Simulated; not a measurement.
**Cu13Au5 slab, Cu26Au10 slab: relaxing the atoms and single point**

Aim: for Cu13Au5 slab, Cu26Au10 slab, 2 runs in a chain (relaxing the atoms and single point).

Method: DFT PBE, scalar-relativistic, plane waves, PAW.

### 1 The structure to begin with

It takes space group P4/mmm (No. 123, tetragonal). The conventional cell has a = 3.748 Å, b = 3.748 Å, c = 29.992 Å, α = 90.00°, β = 90.00°, γ = 90.00°. Around Au (site symmetry 4mm) lie 8 Cu at 2.65 Å. Around Cu (site symmetry 4mm) lie 4 Au at 2.65 Å and 4 Cu at 2.65 Å. Cu (site symmetry 2mm) is surrounded by 8 Cu at 2.65 Å and 4 Au at 2.65 Å. Au (site symmetry 4mm) has 12 Cu at 2.65 Å as nearest neighbours. Cu (site symmetry 4mm) has 4 Au at 2.65 Å and 8 Cu at 2.65 Å as nearest neighbours. Au (site symmetry 4/mmm) is surrounded by 12 Cu at 2.65 Å. Cu (site symmetry 4/mmm) has 4 Au at 2.65 Å and 8 Cu at 2.65 Å as nearest neighbours.

Structure file:

```
Au Cu
1.0
     3.74800    0.00000    0.00000
     0.00000    3.74800    0.00000
     0.00000    0.00000   29.99200
Au Cu
5 13
Direct
  0.00000 0.00000 0.25007
  0.00000 0.00000 0.37503
  0.00000 0.00000 0.50000
  0.00000 0.00000 0.62497
  0.00000 0.00000 0.74993
  0.50000 0.50000 0.25007
  0.50000 0.00000 0.31255
  0.00000 0.50000 0.31255
  0.50000 0.50000 0.37503
  0.50000 0.00000 0.43752
  0.00000 0.50000 0.43752
  0.50000 0.50000 0.50000
  0.50000 0.00000 0.56248
  0.00000 0.50000 0.56248
  0.50000 0.50000 0.62497
  0.50000 0.00000 0.68745
  0.00000 0.50000 0.68745
  0.50000 0.50000 0.74993
```

### 2 Relaxing the atoms: Cu13Au5 slab, no spin

input.yaml

```yaml
crystal:
  lattice:
    - [3.748, 0.0, 0.0]
    - [0.0, 3.748, 0.0]
    - [0.0, 0.0, 29.992]
  atoms:
    - { symbol: Au, position: [0.0, 0.0, 0.2500666844] }
    - { symbol: Cu, position: [0.5, 0.5, 0.2500666844] }
    - { symbol: Cu, position: [0.5, 0.0, 0.3125500133] }
    - { symbol: Cu, position: [0.0, 0.5, 0.3125500133] }
    - { symbol: Au, position: [0.0, 0.0, 0.3750333422] }
    - { symbol: Cu, position: [0.5, 0.5, 0.3750333422] }
    - { symbol: Cu, position: [0.5, 0.0, 0.4375166711] }
    - { symbol: Cu, position: [0.0, 0.5, 0.4375166711] }
    - { symbol: Au, position: [0.0, 0.0, 0.5] }
    - { symbol: Cu, position: [0.5, 0.5, 0.5] }
    - { symbol: Cu, position: [0.5, 0.0, 0.5624833289] }
    - { symbol: Cu, position: [0.0, 0.5, 0.5624833289] }
    - { symbol: Au, position: [0.0, 0.0, 0.6249666578] }
    - { symbol: Cu, position: [0.5, 0.5, 0.6249666578] }
    - { symbol: Cu, position: [0.5, 0.0, 0.6874499867] }
    - { symbol: Cu, position: [0.0, 0.5, 0.6874499867] }
    - { symbol: Au, position: [0.0, 0.0, 0.7499333156] }
    - { symbol: Cu, position: [0.5, 0.5, 0.7499333156] }
scf:
  occupations: { method: gaussian, width: 0.1 }
output:
  forces: true
  stress: false
  efg: {}
  write_density: true
  write_potential: true
  elf: true
  volumetric_format: npy
hamiltonian:
  xc: pbe
efield:
  axis: 3
  dipole_correction: true
kpoints:
  mp_grid: { grid: [12, 12, 1] }
relax:
  f_tol: 0.01
```

Command:

```sh
$ dft run input.yaml --threads 8 --pin off --max-ram 20480MiB --backend cpu --events-out ev --progress --plain --runs-dir out
```

What it wrote:

```text
Warning: RAYON_NUM_THREADS=8 ignored (pool sized by the plan → 8); use --threads N
Au: output.efg is read without spin–orbit coupling, which moves field gradients at and beside such atoms by some per cent and up to a factor of two; PAW files take it under magnetization.noncollinear and magnetization.spin_orbit
Engine: dft, aarch64-unknown-linux-gnu
Pseudopotentials: kind: paw
Pseudopotential: Au, paw, valence charge 19, recommended cutoff 420 eV (normal), Au.paw
Pseudopotential: Cu, paw, valence charge 19, recommended cutoff 420 eV (normal), Cu.paw
Functional definition: PBE
  parameter kappa = 0.804
  parameter beta = 0.06672455060314922
  exchange = pbe_x(kappa = kappa, mu = beta*pi^2/3)
  correlation = pbe_c(beta = beta)
Crystal: 18 atoms, lattice volume = 421.313 Å³
Basis set: ecut = 420 eV, 8205 PW (Γ), exchange–correlation on 54×54×432 points (8 copies of the dense FFT grid, shifted against one another)
Bands: 206, of which v1, the nominal top of the filled ones, is band 171 counted from 1 (170 counted from 0)
Symmetry: 8 space group operations
k-points: 28 of 144
Non-local potential: Au, projectors of the file, l = 0: 3, l = 1: 2, l = 2: 2, l = 3: 1
Non-local potential: Cu, projectors of the file, l = 0: 3, l = 1: 2, l = 2: 3, l = 3: 1
PAW form: soft (Blöchl's): semilocal exchange-correlation on the pseudo side does not see the compensation charge
PAW one-centre angular grid: Au, 590 points (default); XC on 64 Gauss nodes
PAW one-centre angular grid: Cu, 590 points (default); XC on 64 Gauss nodes
Initial density: superposition of atomic densities (neutral atoms: chi_scale 0, normalization atom), corrected by the library's trained network
Initial wavefunctions: pseudopotential atomic-orbital guess
Functional: x = pbe(κ = 0.804, μ = 0.2195149727645171), c = pbe(β = 0.06672455060314922)
SCF iter   1: F=—  HF=-151872.813591 eV  |F-HF|=—  |Δ(HF+E_count)|=         —  Δρ=2.66e-3  dr2=4.87e-1  ethr=1.77e-3  p=0.000 e·Å  D=3.45e-13 V/Å  ΔV_dip=-0.00 eV  dr2_dipole=8.14e-8  V_vac-E_F(+/−)=4.60/4.60 eV  ⟨swp⟩=6.3  Hψ=22094  notcnv=0  defer=372
efield: sawtooth ramp at fractional position 0.9500 (placed from the atoms, in the widest stretch of the axis that holds none; the zero of the levels goes with the place), width 0.1000; the density the first Hamiltonian is built on has a dipole p = 0.000 e·Å; the dipole correction subtracts the counter field D = 3.45e-13 V/Å, which shifts the + side's vacuum level by -0.00 eV against the − side's; the planar-averaged density in the ramp window peaks in size at 5.2e-5 e/Å³
preconditioner: auto → LDOS  [metal: Δε(μ)=0.068 eV  Ē_g=9.211 eV  σ=0.100 eV  W_gap=0.37  n_scr=144 (ndim 8)  ℏωp=25.5 eV  f_vac=0.407  D(μ)=3.84/eV (n_scr^D=12)  β→1.0]
SCF iter   2: F=—  HF=-151872.816782 eV  |F-HF|=—  |Δ(HF+E_count)|=   3.19e-3  Δρ=2.38e-3  dr2=1.28e-1  ethr=1.43e-4  p=-0.000 e·Å  D=-3.34e-6 V/Å  ΔV_dip=0.00 eV  dr2_dipole=1.70e-7  V_vac-E_F(+/−)=4.92/4.92 eV  ⟨swp⟩=1.1  Hψ=6737  notcnv=0  defer=589
SCF iter   3: F=—  HF=-151872.810819 eV  |F-HF|=—  |Δ(HF+E_count)|=   5.96e-3  Δρ=9.60e-4  dr2=3.37e-3  ethr=3.74e-5  p=-0.000 e·Å  D=-1.99e-6 V/Å  ΔV_dip=0.00 eV  dr2_dipole=2.92e-8  V_vac-E_F(+/−)=4.79/4.79 eV  ⟨swp⟩=2.1  Hψ=6769  notcnv=0  defer=589
SCF iter   4: F=—  HF=-151872.810953 eV  |F-HF|=—  |Δ(HF+E_count)|=   1.34e-4  Δρ=6.81e-4  dr2=1.20e-3  ethr=9.87e-7  p=-0.000 e·Å  D=-1.96e-7 V/Å  ΔV_dip=0.00 eV  dr2_dipole=1.47e-12  V_vac-E_F(+/−)=4.79/4.79 eV  ⟨swp⟩=3.0  Hψ=10091  notcnv=0  defer=589
SCF iter   5: F=—  HF=-151872.810130 eV  |F-HF|=—  |Δ(HF+E_count)|=   8.22e-4  Δρ=9.73e-5  dr2=2.96e-5  ethr=3.52e-7  p=-0.000 e·Å  D=-1.15e-7 V/Å  ΔV_dip=0.00 eV  dr2_dipole=9.94e-13  V_vac-E_F(+/−)=4.79/4.79 eV  ⟨swp⟩=2.1  Hψ=7548  notcnv=0  defer=589
SCF iter   6: F=—  HF=-151872.810154 eV  |F-HF|=—  |Δ(HF+E_count)|=   2.36e-5  Δρ=6.33e-5  dr2=1.23e-5  ethr=8.66e-9  p=-0.000 e·Å  D=-7.37e-8 V/Å  ΔV_dip=0.00 eV  dr2_dipole=2.60e-11  V_vac-E_F(+/−)=4.79/4.79 eV  ⟨swp⟩=2.7  Hψ=10975  notcnv=0  defer=589
SCF iter   7: F=-151872.810153 eV  HF=-151872.810154 eV  |F-HF|=1.50e-6  |Δ(HF+E_count)|=   3.88e-7  Δρ=2.39e-5  dr2=2.10e-6  ethr=7.31e-10  p=0.000 e·Å  D=7.02e-8 V/Å  ΔV_dip=-0.00 eV  dr2_dipole=6.72e-11  V_vac-E_F(+/−)=4.79/4.79 eV  ⟨swp⟩=10.3  Hψ=49217  notcnv=0
SCF 1 converged in 7 iterations: F = -151872.810153 eV  dr2 = 2.10e-6
relax step   1: F+E_penalty+E_count = -151872.81015278 eV  Δ(F+E_penalty+E_count) = +0.000e0 eV  max|allowed force component| = 2.316e-1 eV/Å  Δτ_max = 0.0000 Å  (7 SCF iters, dr2 threshold 2.50e-6 eV, accepted)
[... 14 lines left out ...]
relax step   2: F+E_penalty+E_count = -151872.86868401 eV  Δ(F+E_penalty+E_count) = -5.853e-2 eV  max|allowed force component| = 1.615e-1 eV/Å  Δτ_max = 0.1048 Å  (8 SCF iters, dr2 threshold 3.35e-6 eV, accepted)
[... 12 lines left out ...]
relax step   3: F+E_penalty+E_count = -151872.88441495 eV  Δ(F+E_penalty+E_count) = -1.573e-2 eV  max|allowed force component| = 1.997e-2 eV/Å  Δτ_max = 0.0541 Å  (8 SCF iters, dr2 threshold 1.63e-6 eV, accepted)
[... 10 lines left out ...]
relax step   4: F+E_penalty+E_count = -151872.88462339 eV  Δ(F+E_penalty+E_count) = -2.084e-4 eV  max|allowed force component| = 1.241e-2 eV/Å  Δτ_max = 0.0127 Å  (7 SCF iters, accepted)
[... 10 lines left out ...]
relax step   5: F+E_penalty+E_count = -151872.88469962 eV  Δ(F+E_penalty+E_count) = -7.623e-5 eV  max|allowed force component| = 9.912e-3 eV/Å  Δτ_max = 0.0041 Å  (7 SCF iters, accepted)
NSCF: frozen V_eff on 28 k-points
the band table was solved once a step of the walk had ended and its energy, with any forces and stress, was formed, with the checks that follow a solve (25548 applications of the Hamiltonian). They found nothing against the state; the energy, forces and stress were not computed again (output.eigenvalues in the input reference)
WARN: The output density's exchange-correlation potential varies sharply where the density is thin. Do not read a vacuum level from v_tot or v_xc, or from such a field of the output density. On a cell that repeats whose density bears no net charge and no dipole along the vacuum's axis use v_es (v_loc + v_h of the components); under efield.dipole_correction with no amplitude use v_es + v_field, which holds any external_charges[].barrier, or the levels of the report's work_function block, which leave it out; under a non-zero efield.amplitude the vacuum is tilted and has no level; on a cell that repeats and bears such a dipole with no correction it is tilted too, and efield.dipole_correction with no amplitude gives each side of its ramp a level where efield: is served; in a cell that repeats whose density bears a net charge (total_charge, or a fill off its count) it is curved and has none; of a slab under crystal.periodic whose density bears no net charge use v_es, which has a level on each side, short of where the two are joined; of another it falls or rises all the way out and has none; of a slab beside external_charges read slab_vacuum_level instead, which it has where they leave it neutral. The grid or the basis barely resolves most such structure, and the values can differ between equally converged runs; as a rule a tighter scf.convergence.dr2_threshold does not remove it. Where the density itself ripples (under the LDA too) a higher basis.ecutwfc lessens it. The files hold the spikes' plane waves up to the density's cutoff. Files: v_tot_of_output_density and the like, and their columns of v_z.tsv (output.write_potential); v_xc_of_output_density and the like, and their columns of v_comp_z.tsv (output.write_potential_components). Measured: with its Gaussian average of σ = 0.25 Å subtracted twice, the exchange-correlation potential is over 0.1 eV at 323 of the grid points where the equally averaged density (valence and model cores) is under 1e-3 e/Å³, and 0.546 eV at the most among them, at an averaged density of 2.2e-8 e/Å³. See output.write_potential in the manual, Limitations
SCF converged after 7 iterations
Free energy (F): -151872.884700 eV
Harris-Foulkes:  -151872.884700 eV  (|F-HF|=7.63e-9)
Internal energy: -151872.864366 eV  (E = F + TS)
E sigma→0 (E₀):  -151872.874533 eV
Entropy (-TS):   -0.020334 eV (-1.130 meV/atom)
Fermi energy:    8.264767 eV
Dipole field:    D = -0.000000 V/Å  (p = -0.000000 e·Å, saw-weighted, corrected)
Work function:   Φ+ = 4.7936 eV   Φ− = 4.7936 eV
Levels:          The Fermi level and band energies are counted from a zero that moves with the ramp; work functions are not
--- Per-component energies (eV) ---
  E_band       = -8943.833074
  E_kinetic    = 6917.056611
  E_local      = -759977.369340  (includes V_loc(G=0)·N_el)
  E_nonlocal   = 5475.065238
  E_hartree    = 374629.280184
  E_xc         = -2296.934028
  E_vxc        = -2868.502911  (∫ρ·V_xc dr)
  E_paw        = -70185.839149  (= ΣΔE_a)
  E_vpaw       = -7748.582942  (= ΣTr[D̂ρ^β])
  E_aug_tail   = 0.010098  (compensation charges beyond the density's cutoff)
  E_efield     = 0.000000  (sawtooth field / dipole correction)
  E_vefield    = 0.000000  (∫n·V_field dr)
  E_ewald      = 293565.866021
  E_smearing   = -0.020334  (= −TS)
  E_closure    = -0.000000  (closes the sum)
  Σ components = -151872.884700   (vs F -151872.884700, Δ=0.00e0)
--- Forces (eV/Å), atoms counted from 1 ---
  atom   1  Au    -0.00000000     0.00000000    -0.00476076
  atom   2  Cu    -0.00000000     0.00000000     0.00111924
  atom   3  Cu    -0.00000000     0.00000000     0.00646030
  atom   4  Cu    -0.00000000     0.00000000     0.00646030
  atom   5  Au     0.00000000     0.00000000    -0.00991174
  atom   6  Cu     0.00000000     0.00000000    -0.00278878
  atom   7  Cu    -0.00000000     0.00000000     0.00090892
  atom   8  Cu     0.00000000     0.00000000     0.00090892
  atom   9  Au     0.00000000     0.00000000    -0.00000012
  atom  10  Cu    -0.00000000     0.00000000    -0.00000009
  atom  11  Cu     0.00000000     0.00000000    -0.00090886
  atom  12  Cu    -0.00000000     0.00000000    -0.00090886
  atom  13  Au    -0.00000000     0.00000000     0.00991211
  atom  14  Cu    -0.00000000     0.00000000     0.00278890
  atom  15  Cu     0.00000000     0.00000000    -0.00646043
  atom  16  Cu     0.00000000     0.00000000    -0.00646043
  atom  17  Au     0.00000000     0.00000000     0.00476098
  atom  18  Cu     0.00000000     0.00000000    -0.00111934
  max |Σ_I F_I| component: 2.59e-7 eV/Å
--- PAW observables at the nuclei: V_zz in 10²¹ V/m², potentials from the cell's mean, atoms counted from 1 ---
  atom   1  Au V_zz =   +14.793720   η = 0.0000   by run symmetry: allowed
            electrostatic potential = -16447.189362 V   contact ρ = none
  atom   2  Cu V_zz =    +2.978812   η = 0.0000   by run symmetry: allowed
            electrostatic potential = -3754.774150 V   contact ρ = none
  atom   3  Cu V_zz =    +1.328882   η = 0.3102   by run symmetry: allowed
            electrostatic potential = -3754.488485 V   contact ρ = none
  atom   4  Cu V_zz =    +1.328882   η = 0.3102   by run symmetry: allowed
            electrostatic potential = -3754.488485 V   contact ρ = none
  atom   5  Au V_zz =    -0.268505   η = 0.0000   by run symmetry: allowed
            electrostatic potential = -16446.599548 V   contact ρ = none
  atom   6  Cu V_zz =    +1.464649   η = 0.0000   by run symmetry: allowed
            electrostatic potential = -3754.437337 V   contact ρ = none
  atom   7  Cu V_zz =    +1.278468   η = 0.1561   by run symmetry: allowed
            electrostatic potential = -3754.475251 V   contact ρ = none
  atom   8  Cu V_zz =    +1.278468   η = 0.1561   by run symmetry: allowed
            electrostatic potential = -3754.475251 V   contact ρ = none
  atom   9  Au V_zz =    -1.177422   η = 0.0000   by run symmetry: allowed
            electrostatic potential = -16446.581456 V   contact ρ = none
  atom  10  Cu V_zz =    +1.242164   η = 0.0000   by run symmetry: allowed
            electrostatic potential = -3754.449491 V   contact ρ = none
  atom  11  Cu V_zz =    +1.278468   η = 0.1561   by run symmetry: allowed
            electrostatic potential = -3754.475249 V   contact ρ = none
  atom  12  Cu V_zz =    +1.278468   η = 0.1561   by run symmetry: allowed
            electrostatic potential = -3754.475249 V   contact ρ = none
  atom  13  Au V_zz =    -0.268500   η = 0.0000   by run symmetry: allowed
            electrostatic potential = -16446.599551 V   contact ρ = none
  atom  14  Cu V_zz =    +1.464649   η = 0.0000   by run symmetry: allowed
            electrostatic potential = -3754.437340 V   contact ρ = none
  atom  15  Cu V_zz =    +1.328882   η = 0.3102   by run symmetry: allowed
            electrostatic potential = -3754.488490 V   contact ρ = none
  atom  16  Cu V_zz =    +1.328882   η = 0.3102   by run symmetry: allowed
            electrostatic potential = -3754.488490 V   contact ρ = none
  atom  17  Au V_zz =   +14.793726   η = 0.0000   by run symmetry: allowed
            electrostatic potential = -16447.189366 V   contact ρ = none
  atom  18  Cu V_zz =    +2.978812   η = 0.0000   by run symmetry: allowed
            electrostatic potential = -3754.774152 V   contact ρ = none
--- Band table (eV; the first three rows and the last of 28) ---
  k-point 0: bands = ["-104.1505", "-104.1505", "-104.1403", "-104.1125", "-104.1123", "-104.1072", "-104.1072", "-104.1032", "-104.1032", "-104.0978", "-104.0978", "-103.7779", "-103.7779", "-97.7094", "-97.6901", "-97.6901", "-97.0312", "-97.0312", "-61.5355", "-61.5355", "-61.5351", "-61.5351", "-61.5332", "-61.5321", "-61.5272", "-61.5272", "-61.5198", "-61.5047", "-61.5047", "-61.5027", "-61.5027", "-61.5011", "-61.5011", "-61.5006", "-61.5006", "-61.4952", "-61.4912", "-61.4911", "-61.4874", "-61.4823", "-61.4818", "-61.4785", "-61.4785", "-61.4706", "-61.4706", "-61.4698", "-61.4698", "-61.4621", "-61.4621", "-61.4621", "-61.4621", "-61.1763", "-61.1763", "-61.1763", "-61.1763", "-61.1400", "-61.1400", "-49.1329", "-49.1329", "-49.1298", "-49.1141", "-49.1141", "-49.1141", "-49.1141", "-49.1104", "-49.1103", "-48.4903", "-48.4903", "-48.4903", "-48.4903", "-48.4223", "-48.4223", "-1.1255", "-0.7410", "-0.1300", "0.7346", "1.1000", "2.0511", "2.0701", "2.1818", "2.2133", "2.3943", "2.5300", "2.5728", "2.8227", "2.8588", "2.8588", "2.9097", "2.9867", "2.9867", "3.0010", "3.0274", "3.0306", "3.1423", "3.1423", "3.4767", "3.4777", "3.8282", "3.8379", "3.8379", "3.8477", "3.8477", "3.8885", "4.0152", "4.2483", "4.5603", "4.8762", "4.9810", "5.0797", "5.1389", "5.1492", "5.2099", "5.2099", "5.2635", "5.2635", "5.3512", "5.3512", "5.4346", "5.4346", "5.6771", "5.7678", "5.8410", "5.8410", "5.8460", "5.8460", "5.8782", "5.9569", "6.0045", "6.0045", "6.0618", "6.1051", "6.1479", "6.1562", "6.2187", "6.2498", "6.2639", "6.2639", "6.3141", "6.3358", "6.3660", "6.3686", "6.3686", "6.4194", "6.4795", "6.4913", "6.5336", "6.5475", "6.5475", "6.5808", "6.6196", "6.6248", "6.6586", "6.6898", "6.6898", "6.7411", "6.7411", "6.7862", "6.7865", "6.8020", "6.8020", "6.8034", "6.8037", "6.8158", "6.8158", "6.9187", "6.9196", "6.9206", "7.3065", "7.3065", "7.5344", "8.8172", "9.3413", "9.9590", "9.9590", "10.7351", "10.7351", "11.7720", "11.7720", "12.7719", "12.9901", "12.9901", "13.1010", "14.0162", "14.0162", "14.0468", "14.6740", "14.8802", "15.2744", "15.3076", "15.4696", "15.5213", "15.6354", "15.7266", "15.7998", "15.7998", "15.8452", "15.9848", "16.1892", "16.8034", "17.1536", "17.1536", "17.5679", "17.7168", "17.8669", "17.9407", "18.2079"]
[... 3 lines left out ...]
--- Relaxed structure (5 steps of the walk, 5 accepted, 0 SCFs on fresh bases) ---
  F+E_penalty+E_count = -151872.88469962 eV   max|allowed force component| = 9.912e-3 eV/Å
  atoms:
    - { symbol: Au, position: [2.237411944019767e-34, 0.0, 0.24480254684624644] }
    - { symbol: Cu, position: [0.5, 0.5, 0.24875022974586283] }
    - { symbol: Cu, position: [0.5, 0.0, 0.3083777165516216] }
    - { symbol: Cu, position: [2.3658757876955433e-34, 0.5, 0.3083777165516216] }
    - { symbol: Au, position: [1.0812373509377823e-34, 0.0, 0.3725703294557384] }
    - { symbol: Cu, position: [0.5, 0.5, 0.3717866860296409] }
    - { symbol: Cu, position: [0.5, 0.0, 0.43621036464573343] }
    - { symbol: Cu, position: [5.994979371536219e-35, 0.5, 0.43621036464573343] }
    - { symbol: Au, position: [-3.3186492949575497e-35, 0.0, 0.5000000008056138] }
    - { symbol: Cu, position: [0.5, 0.5, 0.5000000004185661] }
    - { symbol: Cu, position: [0.5, 0.0, 0.5637896356319251] }
    - { symbol: Cu, position: [-1.1026479915504118e-34, 0.5, 0.5637896356319251] }
    - { symbol: Au, position: [-1.5522714444156282e-34, 0.0, 0.6274296693962972] }
    - { symbol: Cu, position: [0.5, 0.5, 0.6282133124294711] }
    - { symbol: Cu, position: [0.5, 0.0, 0.6916222839621401] }
    - { symbol: Cu, position: [-7.172564605230833e-35, 0.5, 0.6916222839621401] }
    - { symbol: Au, position: [-2.001894897280845e-34, 0.0, 0.7551974529132705] }
    - { symbol: Cu, position: [0.5, 0.5, 0.7512497703764539] }
```

Wall time 3.7 min (8 threads of Arm Neoverse V2, shared host); peak memory 5 GiB.

Step by step:

| step | E - E(step 1) (eV/cell) | largest force component (eV/Å) |
| --- | --- | --- |
| 1 | 0.0000 | 0.2316 |
| 2 | -0.0585 | 0.1615 |
| 3 | -0.0743 | 0.0200 |
| 4 | -0.0745 | 0.0124 |
| 5 | -0.0745 | 0.0099 |

Step 1 is the start.

A dipole layer in the vacuum cancels the field that periodic copies would set up if the slab's two faces differ.

Density in a lattice plane of the grid's cell (edges 3.75 and 29.99 Å, at 0.000 of the third edge), which holds Au and Cu.

Ten even steps from '0' (0.00 e/Å³) to '9' (34.81 e/Å³):
```
000000
000000
000000
000000
310001
000900
100000
000000
000400
410001
000400
000000
100000
000900
310001
000000
000000
000000
000000
000000
```
Columns run along the first of these edges and rows up along the second, over one cell in 6 and 20 even steps from the bottom left corner. Atoms in the plane (fractional): Au at (0.00, 0.24), Cu at (0.50, 0.31), Au at (0.00, 0.37), Cu at (0.50, 0.44), Au at (1.00, 0.50), Cu at (0.50, 0.56), Au at (1.00, 0.63), Cu at (0.50, 0.69), Au at (1.00, 0.76).

ELF in the same plane.

Ten even steps from '0' (0.00) to '9' (0.79):
```
000000
000000
000000
331113
963236
222922
643234
542124
222622
973237
222622
542124
643234
222922
963236
331113
000000
000000
000000
000000
```
Columns run along the first of these edges and rows up along the second, over one cell in 6 and 20 even steps from the bottom left corner. Atoms in the plane (fractional): Au at (0.00, 0.24), Cu at (0.50, 0.31), Au at (0.00, 0.37), Cu at (0.50, 0.44), Au at (1.00, 0.50), Cu at (0.50, 0.56), Au at (1.00, 0.63), Cu at (0.50, 0.69), Au at (1.00, 0.76).

Both are smooth fields of the valence electrons: close to the nuclei they are not physical.

(Continued in part 2 of 2.)
